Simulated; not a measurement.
# InAs: one candidate of a structure search

Aim: relax a trial structure of InAs and see where it ends.

Computed with an electronic-structure code (DFT PBE, scalar-relativistic, plane waves, PAW, unless a step's input says otherwise).

### Step 1. The starting structure

The structure is hexagonal, space group P6_3mc (No. 186). Conventional cell: a = 4.311 Å, b = 4.311 Å, c = 7.089 Å, α = 90.00°, β = 90.00°, γ = 120.00°. In (site symmetry 3m) has 4 As at 2.64 to 2.65 Å as nearest neighbours. As (site symmetry 3m) is surrounded by 4 In at 2.64 to 2.65 Å.

Structure file:

```cif
data_structure
_symmetry_space_group_name_H-M 'P 1'
_symmetry_Int_Tables_number 1
_cell_length_a 4.3114
_cell_length_b 4.3114
_cell_length_c 7.0888
_cell_angle_alpha 90.000
_cell_angle_beta 90.000
_cell_angle_gamma 120.000
_cell_volume 114.11
loop_
_atom_site_label
_atom_site_type_symbol
_atom_site_fract_x
_atom_site_fract_y
_atom_site_fract_z
_atom_site_occupancy
In1 In 0.66667 0.33333 0.50059 1
In2 In 0.33333 0.66667 0.00059 1
As1 As 0.66667 0.33333 0.87491 1
As2 As 0.33333 0.66667 0.37491 1
```

The start is a polymorph listed in a database, not an invented cell.

### Step 2. Probe: one point on a coarse mesh

input.yaml reads:

```yaml
crystal:
  lattice:
    - [4.31139981, 0.0, 0.0]
    - [-2.1556999, 3.73378176, 0.0]
    - [0.0, 0.0, 7.08878565]
  atoms:
    - { symbol: In, position: [0.66666667, 0.33333333, 0.50058812] }
    - { symbol: In, position: [0.33333333, 0.66666667, 0.00058812] }
    - { symbol: As, position: [0.66666667, 0.33333333, 0.87491184] }
    - { symbol: As, position: [0.33333333, 0.66666667, 0.37491184] }
basis:
  ecutwfc: 420
kpoints:
  mp_grid: { grid: [6, 6, 4] }
hamiltonian:
  xc: pbe
scf:
  occupations: { method: gaussian, width: 0.1 }
  lower_state_search: "off"
output:
  forces: true
  stress: true
  eigenvalues: true
```

On the command line:

```sh
dft run input.yaml --threads 1 --pin off --max-ram 2560MiB --backend cpu --events-out ev --progress --plain --runs-dir out
```

Log, shortened:

```text
[...]
SCF converged after 7 iterations
Free energy (F): -20908.862439 eV
[...]
E sigma→0 (E₀):  -20908.861957 eV
Entropy (-TS):   -0.000963 eV (-0.241 meV/atom)
Fermi energy:    7.493069 eV
[...]
--- Forces (eV/Å), atoms counted from 1 ---
  atom   1  In     0.00000000    -0.00000000     0.01181622
  atom   2  In    -0.00000000     0.00000000     0.01181622
  atom   3  As     0.00000000    -0.00000000    -0.01180941
  atom   4  As    -0.00000000     0.00000000    -0.01180941
[...]
--- Stress (GPa, compression-positive) ---
        2.028017       0.000000       0.000000
        0.000000       2.028017       0.000000
        0.000000       0.000000       1.900302
  P = ⅓ Tr σ = 1.9854 GPa (19.854 kbar)
--- Band table (eV; the first three rows and the last of 21) ---
[...]
```

It took 7.1 s on 1 thread of Arm Neoverse V2, shared host; peak memory 0.34 GiB.

Read-out: pressure 2.0 GPa, largest force 0.01 eV/Å, gap on this mesh none (metal). The relaxation goes to the converged mesh at once.

### Step 3. Full relaxation

Edit input.yaml of step 2 so:

```diff
@@ -13,3 +13,3 @@
 kpoints:
-  mp_grid: { grid: [6, 6, 4] }
+  mp_grid: { grid: [12, 12, 8] }
 hamiltonian:
@@ -18,3 +18,2 @@
   occupations: { method: gaussian, width: 0.1 }
-  lower_state_search: "off"
 output:
@@ -23 +22,6 @@
   eigenvalues: true
+relax:
+  adjacent_minimum: "off"
+  f_tol: 0.01
+  max_steps: 80
+  cell: { stress_tol: 0.05 }
```

On the command line:

```sh
dft run input.yaml --threads 1 --pin off --max-ram 2560MiB --backend cpu --events-out ev --progress --plain --runs-dir out
```

Log:

```text
Warning: RAYON_NUM_THREADS=1 ignored (pool sized by the plan → 1); use --threads N
Engine: dft, aarch64-unknown-linux-gnu
Pseudopotentials: kind: paw
Pseudopotential: In, paw, valence charge 13, recommended cutoff 420 eV (normal), In.paw
Pseudopotential: As, paw, valence charge 15, recommended cutoff 420 eV (normal), As.paw
Functional definition: PBE
  parameter kappa = 0.804
  parameter beta = 0.06672455060314922
  exchange = pbe_x(kappa = kappa, mu = beta*pi^2/3)
  correlation = pbe_c(beta = beta)
Crystal: 4 atoms, lattice volume = 114.114 Å³
Basis set: ecut = 420 eV, 2237 PW (Γ), exchange–correlation on 60×60×96 points (8 copies of the dense FFT grid, shifted against one another)
Bands: 34, of which v1, the nominal top of the filled ones, is band 28 counted from 1 (27 counted from 0)
Symmetry: 12 space group operations
Space group: P63mc (ITA 186), of the structure as read, at distance tolerance 4.9e-5 Å
k-points: 95 of 1152 (time reversal used)
Non-local potential: In, projectors of the file, l = 0: 2, l = 1: 2, l = 2: 2, l = 3: 2
Non-local potential: As, projectors of the file, l = 0: 2, l = 1: 2, l = 2: 3, l = 3: 1
PAW form: soft (Blöchl's): semilocal exchange-correlation on the pseudo side does not see the compensation charge
PAW one-centre angular grid: In, 590 points (default); XC on 64 Gauss nodes
PAW one-centre angular grid: As, 590 points (default); XC on 64 Gauss nodes
Initial density: superposition of atomic densities (neutral atoms: chi_scale 0, normalization atom), corrected by the library's trained network
Initial wavefunctions: pseudopotential atomic-orbital guess
Functional: x = pbe(κ = 0.804, μ = 0.2195149727645171), c = pbe(β = 0.06672455060314922)
SCF iter   1: F=—  HF=-20908.885476 eV  |F-HF|=—  |Δ(HF+E_count)|=         —  Δρ=2.19e-3  dr2=1.18e-2  ethr=1.77e-3  ⟨swp⟩=6.3  Hψ=13069  notcnv=0
preconditioner: auto → Resta (q_TF=auto, 2.423 Å⁻¹)  ε∞=3.3  [insulator: Δε(μ)=0.566 eV  Ē_g=13.884 eV  σ=0.100 eV  W_gap=0.78  n_scr=22 (ndim 8)  ℏωp=20.9 eV  f_vac=0.106  D(μ)=0.04/eV (n_scr^D=0)  ε∞_Penn≈3.3]
SCF iter   2: F=—  HF=-20908.879832 eV  |F-HF|=—  |Δ(HF+E_count)|=   5.64e-3  Δρ=1.04e-3  dr2=1.97e-3  ethr=2.11e-5  ⟨swp⟩=2.0  Hψ=5576  notcnv=0
SCF iter   3: F=—  HF=-20908.879488 eV  |F-HF|=—  |Δ(HF+E_count)|=   3.44e-4  Δρ=3.16e-4  dr2=2.16e-4  ethr=3.52e-6  ⟨swp⟩=2.2  Hψ=4391  notcnv=0  defer=1
SCF iter   4: F=—  HF=-20908.879539 eV  |F-HF|=—  |Δ(HF+E_count)|=   5.12e-5  Δρ=1.57e-4  dr2=3.94e-5  ethr=3.87e-7  ⟨swp⟩=2.0  Hψ=3688  notcnv=0  defer=1
SCF iter   5: F=—  HF=-20908.879576 eV  |F-HF|=—  |Δ(HF+E_count)|=   3.68e-5  Δρ=4.41e-5  dr2=3.56e-6  ethr=7.04e-8  ⟨swp⟩=2.0  Hψ=5756  notcnv=0  defer=1
SCF iter   6: F=—  HF=-20908.879578 eV  |F-HF|=—  |Δ(HF+E_count)|=   2.16e-6  Δρ=2.52e-5  dr2=5.69e-7  ethr=6.36e-9  ⟨swp⟩=2.0  Hψ=5756  notcnv=0  defer=1
SCF iter   7: F=-20908.879578 eV  HF=-20908.879578 eV  |F-HF|=2.16e-8  |Δ(HF+E_count)|=   6.27e-7  Δρ=5.82e-6  dr2=3.64e-8  ethr=1.79e-10  ⟨swp⟩=9.1  Hψ=14446  notcnv=0
SCF 1 converged in 7 iterations: F = -20908.879578 eV  dr2 = 3.64e-8
relax step   1: F+E_penalty+E_count = -20908.87957841 eV  Δ(F+E_penalty+E_count) = +0.000e0 eV  max|allowed force component| = 1.756e-3 eV/Å  Δτ_max = 0.0000 Å  P = +1.926 GPa  Ω = 114.114 Å³  (7 SCF iters, dr2 threshold 1.00e-7 eV, accepted)
Crystal: 4 atoms, lattice volume = 120.272 Å³
Basis set: ecut = 420 eV, 2335 PW (Γ), exchange–correlation on 60×60×96 points (8 copies of the dense FFT grid, shifted against one another)
Initial density: handed on by an earlier stage of this run
Initial wavefunctions: those handed on with the density
iter 1 solved again at ethr=8.53e-6 eV; its pass at ethr=3.10e-3 eV (dr2=4.78e-3 eV) is discarded
SCF iter   1: F=—  HF=-20908.898605 eV  |F-HF|=—  |Δ(HF+E_count)|=         —  Δρ=1.61e-3  dr2=4.47e-3  ethr=8.53e-6  ⟨swp⟩=2.9  Hψ=17586  notcnv=0
preconditioner: auto → Resta (q_TF=auto, 2.402 Å⁻¹)  ε∞=3.2  [insulator: Δε(μ)=0.435 eV  Ē_g=13.669 eV  σ=0.100 eV  W_gap=0.80  n_scr=22 (ndim 8)  ℏωp=20.3 eV  f_vac=0.123  D(μ)=0.05/eV (n_scr^D=0)  ε∞_Penn≈3.2]
SCF iter   2: F=—  HF=-20908.898232 eV  |F-HF|=—  |Δ(HF+E_count)|=   3.73e-4  Δρ=9.18e-4  dr2=1.41e-3  ethr=7.99e-6  ⟨swp⟩=1.5  Hψ=3285  notcnv=0
SCF iter   3: F=—  HF=-20908.898473 eV  |F-HF|=—  |Δ(HF+E_count)|=   2.41e-4  Δρ=2.09e-4  dr2=1.02e-4  ethr=2.51e-6  ⟨swp⟩=2.7  Hψ=5742  notcnv=0
SCF iter   4: F=—  HF=-20908.898493 eV  |F-HF|=—  |Δ(HF+E_count)|=   2.05e-5  Δρ=1.01e-4  dr2=2.14e-5  ethr=1.83e-7  ⟨swp⟩=2.0  Hψ=5891  notcnv=0
SCF iter   5: F=—  HF=-20908.898527 eV  |F-HF|=—  |Δ(HF+E_count)|=   3.39e-5  Δρ=2.87e-5  dr2=1.44e-6  ethr=3.83e-8  ⟨swp⟩=2.0  Hψ=5854  notcnv=0
SCF iter   6: F=-20908.898532 eV  HF=-20908.898532 eV  |F-HF|=1.43e-7  |Δ(HF+E_count)|=   4.46e-6  Δρ=1.05e-5  dr2=1.14e-7  ethr=7.14e-10  ⟨swp⟩=7.0  Hψ=13916  notcnv=0
SCF 2 converged in 6 iterations: F = -20908.898532 eV  dr2 = 1.14e-7
relax step   2: F+E_penalty+E_count = -20908.89853171 eV  Δ(F+E_penalty+E_count) = -1.895e-2 eV  max|allowed force component| = 1.163e-3 eV/Å  Δτ_max = 0.0010 Å  P = -0.742 GPa  Ω = 120.272 Å³  energy of the carried Pulay correction = -1.229e-3 eV  (6 SCF iters, dr2 threshold 4.00e-7 eV, accepted)
Crystal: 4 atoms, lattice volume = 118.495 Å³
Basis set: ecut = 420 eV, 2309 PW (Γ), exchange–correlation on 60×60×96 points (8 copies of the dense FFT grid, shifted against one another)
iter 1 solved again at ethr=6.71e-7 eV; its pass at ethr=3.10e-3 eV (dr2=3.76e-4 eV) is discarded
SCF iter   1: F=—  HF=-20908.903373 eV  |F-HF|=—  |Δ(HF+E_count)|=         —  Δρ=4.56e-4  dr2=3.40e-4  ethr=6.71e-7  ⟨swp⟩=2.4  Hψ=17068  notcnv=0
preconditioner: auto → Resta (q_TF=auto, 2.408 Å⁻¹)  ε∞=3.2  [insulator: Δε(μ)=0.477 eV  Ē_g=13.725 eV  σ=0.100 eV  W_gap=0.80  n_scr=22 (ndim 8)  ℏωp=20.5 eV  f_vac=0.106  D(μ)=0.05/eV (n_scr^D=0)  ε∞_Penn≈3.2]
SCF iter   2: F=—  HF=-20908.903327 eV  |F-HF|=—  |Δ(HF+E_count)|=   4.58e-5  Δρ=2.59e-4  dr2=1.08e-4  ethr=6.07e-7  ⟨swp⟩=1.4  Hψ=3274  notcnv=0
SCF iter   3: F=—  HF=-20908.903339 eV  |F-HF|=—  |Δ(HF+E_count)|=   1.19e-5  Δρ=5.71e-5  dr2=6.83e-6  ethr=1.92e-7  ⟨swp⟩=2.1  Hψ=5885  notcnv=0
SCF iter   4: F=—  HF=-20908.903341 eV  |F-HF|=—  |Δ(HF+E_count)|=   1.27e-6  Δρ=2.96e-5  dr2=1.67e-6  ethr=1.22e-8  ⟨swp⟩=2.0  Hψ=5891  notcnv=0
SCF iter   5: F=-20908.903343 eV  HF=-20908.903343 eV  |F-HF|=2.18e-7  |Δ(HF+E_count)|=   2.46e-6  Δρ=6.99e-6  dr2=9.16e-8  ethr=7.14e-10  ⟨swp⟩=3.3  Hψ=12091  notcnv=0
SCF 3 converged in 5 iterations: F = -20908.903343 eV  dr2 = 9.16e-8
relax step   3: F+E_penalty+E_count = -20908.90334330 eV  Δ(F+E_penalty+E_count) = -4.812e-3 eV  max|allowed force component| = 1.424e-3 eV/Å  Δτ_max = 0.0002 Å  P = -0.052 GPa  Ω = 118.495 Å³  energy of the carried Pulay correction = -8.814e-4 eV  (5 SCF iters, dr2 threshold 4.00e-7 eV, accepted)
Crystal: 4 atoms, lattice volume = 118.368 Å³
iter 1 solved again at ethr=9.98e-9 eV; its pass at ethr=3.10e-3 eV (dr2=5.59e-6 eV) is discarded
SCF iter   1: F=—  HF=-20908.903396 eV  |F-HF|=—  |Δ(HF+E_count)|=         —  Δρ=6.97e-5  dr2=4.92e-6  ethr=9.98e-9  ⟨swp⟩=3.6  Hψ=16612  notcnv=0
preconditioner: auto → Resta (q_TF=auto, 2.408 Å⁻¹)  ε∞=3.2  [insulator: Δε(μ)=0.476 eV  Ē_g=13.728 eV  σ=0.100 eV  W_gap=0.79  n_scr=22 (ndim 8)  ℏωp=20.5 eV  f_vac=0.109  D(μ)=0.05/eV (n_scr^D=0)  ε∞_Penn≈3.2]
SCF iter   2: F=—  HF=-20908.903383 eV  |F-HF|=—  |Δ(HF+E_count)|=   1.24e-5  Δρ=3.50e-5  dr2=1.53e-6  ethr=8.79e-9  ⟨swp⟩=2.0  Hψ=4923  notcnv=0
SCF iter   3: F=—  HF=-20908.903383 eV  |F-HF|=—  |Δ(HF+E_count)|=   1.91e-7  Δρ=6.85e-6  dr2=1.04e-7  ethr=2.73e-9  ⟨swp⟩=2.9  Hψ=5256  notcnv=0
SCF iter   4: F=—  HF=-20908.903383 eV  |F-HF|=—  |Δ(HF+E_count)|=   8.67e-8  Δρ=2.84e-6  dr2=1.59e-8  ethr=1.86e-10  ⟨swp⟩=2.0  Hψ=5891  notcnv=0
SCF iter   5: F=-20908.903383 eV  HF=-20908.903383 eV  |F-HF|=5.78e-9  |Δ(HF+E_count)|=   1.89e-8  Δρ=1.27e-6  dr2=2.64e-9  ethr=1.27e-11  ⟨swp⟩=4.2  Hψ=11597  notcnv=0
SCF 4 converged in 5 iterations: F = -20908.903383 eV  dr2 = 2.64e-9
relax step   4: F+E_penalty+E_count = -20908.90338342 eV  Δ(F+E_penalty+E_count) = -4.013e-5 eV  max|allowed force component| = 5.756e-3 eV/Å  Δτ_max = 0.0008 Å  P = -0.002 GPa  Ω = 118.368 Å³  energy of the carried Pulay correction = -8.563e-4 eV  (5 SCF iters, dr2 threshold 7.14e-9 eV, accepted)
Initial wavefunctions: pseudopotential atomic-orbital guess (no wavefunctions were taken with the density)
iter 1 solved again at ethr=4.07e-7 eV; its pass at ethr=3.10e-3 eV (dr2=2.28e-4 eV) is discarded
SCF iter   1: F=—  HF=-20908.904229 eV  |F-HF|=—  |Δ(HF+E_count)|=         —  Δρ=5.60e-5  dr2=6.62e-7  ethr=4.07e-7  ⟨swp⟩=2.4  Hψ=19781  notcnv=0
preconditioner: auto → Resta (q_TF=auto, 2.408 Å⁻¹)  ε∞=3.2  [insulator: Δε(μ)=0.475 eV  Ē_g=13.728 eV  σ=0.100 eV  W_gap=0.79  n_scr=22 (ndim 8)  ℏωp=20.5 eV  f_vac=0.109  D(μ)=0.05/eV (n_scr^D=0)  ε∞_Penn≈3.2]
SCF iter   2: F=—  HF=-20908.904225 eV  |F-HF|=—  |Δ(HF+E_count)|=   4.00e-6  Δρ=2.62e-5  dr2=1.48e-7  ethr=1.18e-9  ⟨swp⟩=2.0  Hψ=5869  notcnv=0
SCF iter   3: F=—  HF=-20908.904229 eV  |F-HF|=—  |Δ(HF+E_count)|=   3.22e-6  Δρ=7.88e-6  dr2=1.72e-8  ethr=2.64e-10  ⟨swp⟩=2.2  Hψ=4211  notcnv=0
SCF iter   4: F=—  HF=-20908.904229 eV  |F-HF|=—  |Δ(HF+E_count)|=   2.52e-7  Δρ=6.68e-7  dr2=6.31e-10  ethr=3.07e-11  ⟨swp⟩=2.0  Hψ=5891  notcnv=0
SCF iter   5: F=—  HF=-20908.904229 eV  |F-HF|=—  |Δ(HF+E_count)|=  6.91e-10  Δρ=2.85e-7  dr2=7.20e-11  ethr=1.13e-12  ⟨swp⟩=2.0  Hψ=5891  notcnv=0
SCF iter   6: F=-20908.904229 eV  HF=-20908.904229 eV  |F-HF|=1.09e-11  |Δ(HF+E_count)|=  7.93e-10  Δρ=6.79e-8  dr2=6.76e-12  ethr=1.00e-12  ⟨swp⟩=4.5  Hψ=10499  notcnv=0
SCF 5 converged in 6 iterations: F = -20908.904229 eV  dr2 = 6.76e-12
relax step   5: F+E_penalty+E_count = -20908.90422890 eV  Δ(F+E_penalty+E_count) = -8.455e-4 eV  max|allowed force component| = 5.742e-3 eV/Å  Δτ_max = 0.0000 Å  P = -0.003 GPa  Ω = 118.368 Å³  stress off target by 3.95e-3 GPa  SCF on the basis re-selected at this cell (its energy is not comparable with the rows above)  (6 SCF iters)
basis re-selected at this cell: Δ(F+E_penalty+E_count) = -8.455e-4 eV, ΔP = -0.001 GPa vs the last step (what re-selecting the basis moved, of the pressure what is left beyond the Pulay correction that the steps carried, after the strain that the cell walked since its last selection, with what the two solves' SCF thresholds leave and, on support functions, any second-order correction that the steps lacked; it is no measure of the basis error at this ecutwfc). This SCF's stress stands 3.95e-3 GPa from its target on what of the cell is left free (relax.cell.stress_tol is 5.00e-2 GPa) and its largest allowed force component is 5.74e-3 eV/Å (relax.f_tol is 1.00e-2 eV/Å): within both
SCF converged after 6 iterations
Free energy (F): -20908.904229 eV
Harris-Foulkes:  -20908.904229 eV  (|F-HF|=1.09e-11)
Internal energy: -20908.904003 eV  (E = F + TS)
E sigma→0 (E₀):  -20908.904116 eV
Entropy (-TS):   -0.000226 eV (-0.057 meV/atom)
Fermi energy:    7.073976 eV
--- Per-component energies (eV) ---
  E_band       = -665.704340
  E_kinetic    = 690.664802
  E_local      = -6745.741563  (includes V_loc(G=0)·N_el)
  E_nonlocal   = -606.686305
  E_hartree    = 3247.976610
  E_xc         = -587.694608
  E_vxc        = -355.366001  (∫ρ·V_xc dr)
  E_paw        = -11981.370113  (= ΣΔE_a)
  E_vpaw       = -144.528576  (= ΣTr[D̂ρ^β])
  E_aug_tail   = 0.000069  (compensation charges beyond the density's cutoff)
  E_ewald      = -4926.052895
  E_smearing   = -0.000226  (= −TS)
  E_closure    = 0.000000  (closes the sum)
  Σ components = -20908.904229   (vs F -20908.904229, Δ=0.00e0)
--- Forces (eV/Å), atoms counted from 1 ---
  atom   1  In    -0.00000000    -0.00000000    -0.00574187
  atom   2  In     0.00000000     0.00000000    -0.00574187
  atom   3  As     0.00000000     0.00000000     0.00574179
  atom   4  As    -0.00000000     0.00000000     0.00574179
  max |Σ_I F_I| component: 1.76e-7 eV/Å
--- Stress (GPa, compression-positive) ---
       -0.003952      -0.000000      -0.000000
       -0.000000      -0.003952       0.000000
       -0.000000       0.000000      -0.000784
  P = ⅓ Tr σ = -0.0029 GPa (-0.029 kbar)
--- Band table (eV; the first three rows and the last of 95) ---
  k-point 0: bands = ["-27.9261", "-27.9260", "-27.9243", "-27.9243", "-27.9243", "-27.9243", "-27.9186", "-27.9186", "-27.9184", "-27.9184", "-7.3925", "-7.2989", "-7.2957", "-7.2957", "-7.2799", "-7.2799", "-7.2088", "-7.2088", "-7.1910", "-7.1910", "-4.4816", "-3.2147", "1.5350", "6.0636", "6.0636", "6.4857", "6.9230", "7.0160", "7.0160", "7.6232", "10.7494", "10.7494", "11.0314", "12.2296"]
  k-point 1: bands = ["-27.9261", "-27.9260", "-27.9243", "-27.9243", "-27.9243", "-27.9243", "-27.9186", "-27.9186", "-27.9184", "-27.9184", "-7.3891", "-7.3027", "-7.2952", "-7.2952", "-7.2807", "-7.2807", "-7.2081", "-7.2081", "-7.1915", "-7.1915", "-4.4458", "-3.2845", "1.6751", "5.8381", "6.0935", "6.0935", "6.9707", "6.9707", "7.4914", "7.6620", "10.7936", "10.7936", "10.9495", "12.1452"]
  k-point 2: bands = ["-27.9261", "-27.9260", "-27.9243", "-27.9243", "-27.9243", "-27.9243", "-27.9186", "-27.9186", "-27.9184", "-27.9184", "-7.3793", "-7.3132", "-7.2938", "-7.2938", "-7.2827", "-7.2827", "-7.2058", "-7.2058", "-7.1932", "-7.1932", "-4.3406", "-3.4674", "2.0671", "4.9949", "6.1805", "6.1805", "6.8471", "6.8471", "7.7747", "8.0318", "10.8995", "10.9209", "10.9209", "11.9287"]
  k-point 94: bands = ["-27.9259", "-27.9259", "-27.9243", "-27.9243", "-27.9243", "-27.9243", "-27.9184", "-27.9184", "-27.9183", "-27.9183", "-7.4151", "-7.4151", "-7.2600", "-7.2600", "-7.2566", "-7.2566", "-7.2030", "-7.2030", "-7.2015", "-7.2015", "-2.8359", "-2.8359", "1.5140", "1.5140", "4.0851", "4.0851", "5.6628", "5.6628", "9.0601", "9.0601", "11.5951", "11.5951", "12.3509", "12.3509"]
--- Relaxed structure (4 steps of the walk, 4 accepted, 1 SCFs on fresh bases) ---
  F+E_penalty+E_count = -20908.90422890 eV   max|allowed force component| = 5.742e-3 eV/Å   (the final SCF, on the basis selected at the relaxed cell)
  cell:  # Å, volume = 118.3683 Å³
    - [4.36501608275052, -2.9226506441151607e-9, 1.6848085564239617e-17]
    - [-2.18250803884417, 3.7802148170509127, -8.853634829715675e-18]
    - [2.7701552270721396e-17, -8.156036444568788e-19, 7.173533717740219]
  atoms:
    - { symbol: In, position: [0.6666666666666665, 0.33333333333333326, 0.5005397619792595] }
    - { symbol: In, position: [0.3333333333333333, 0.6666666666666666, 0.0005397619792595973] }
    - { symbol: As, position: [0.6666666666666665, 0.33333333333333326, 0.8749601980207404] }
    - { symbol: As, position: [0.3333333333333333, 0.6666666666666666, 0.3749601980207404] }
```

Wall time 3.1 min (1 thread of Arm Neoverse V2, shared host); peak memory 0.55 GiB.

Step by step:

```csv
step,energy from step 1 (eV/cell),largest force component (eV/Å),pressure (GPa),volume (Å³)
1,0.0000,0.0018,1.93,114.11
2,-0.0190,0.0012,-0.74,120.27
3,-0.0238,0.0014,-0.05,118.49
4,-0.0238,0.0058,0.00,118.37
5,-0.0247,0.0057,0.00,118.37
```

Step 1 is the start. Step 5 repeats the geometry before it on a plane-wave basis chosen anew for that cell, so its energy need not be comparable with the rows above.

|  | before | after | change |
| --- | --- | --- | --- |
| a (Å) | 4.311 | 4.365 | +1.2 % |
| b (Å) | 4.311 | 4.365 | +1.2 % |
| c (Å) | 7.089 | 7.174 | +1.2 % |
| volume (Å³/atom) | 28.53 | 29.59 | +3.7 % |
| shortest distance (Å) | 2.644 | 2.676 | +1.2 % |
| space group (0.01 Å) | P6_3mc | P6_3mc | same |

Forces and stress were held to the start's 12 operations: a distortion of lower symmetry was not tested.

### Step 4. What came out

| quantity | value |
| --- | --- |
| symmetry at the end (tolerance 0.05 Å) | space group P6_3mc (No. 186) |
| conventional cell | a = 4.365 Å, b = 4.365 Å, c = 7.174 Å, α = 90.00°, β = 90.00°, γ = 120.00° |
| volume | 29.59 Å³/atom |
| energy over the elements | -0.24 eV/atom |
| gap on the mesh | none (metal) |

In words: The space group P6_3mc (No. 186) is kept, and the volume per atom grows by 3.7 % from the first guess. It lies below the elements, which doesn't yet make it stable: competing phases were not computed in this session. No finished test with a distortion of lower symmetry is shown, so the end may be a saddle point.

Real InAs has a narrow gap, which semilocal functionals close or nearly close; near the undistorted cell a metallic reading is the functional's, not the solid's.
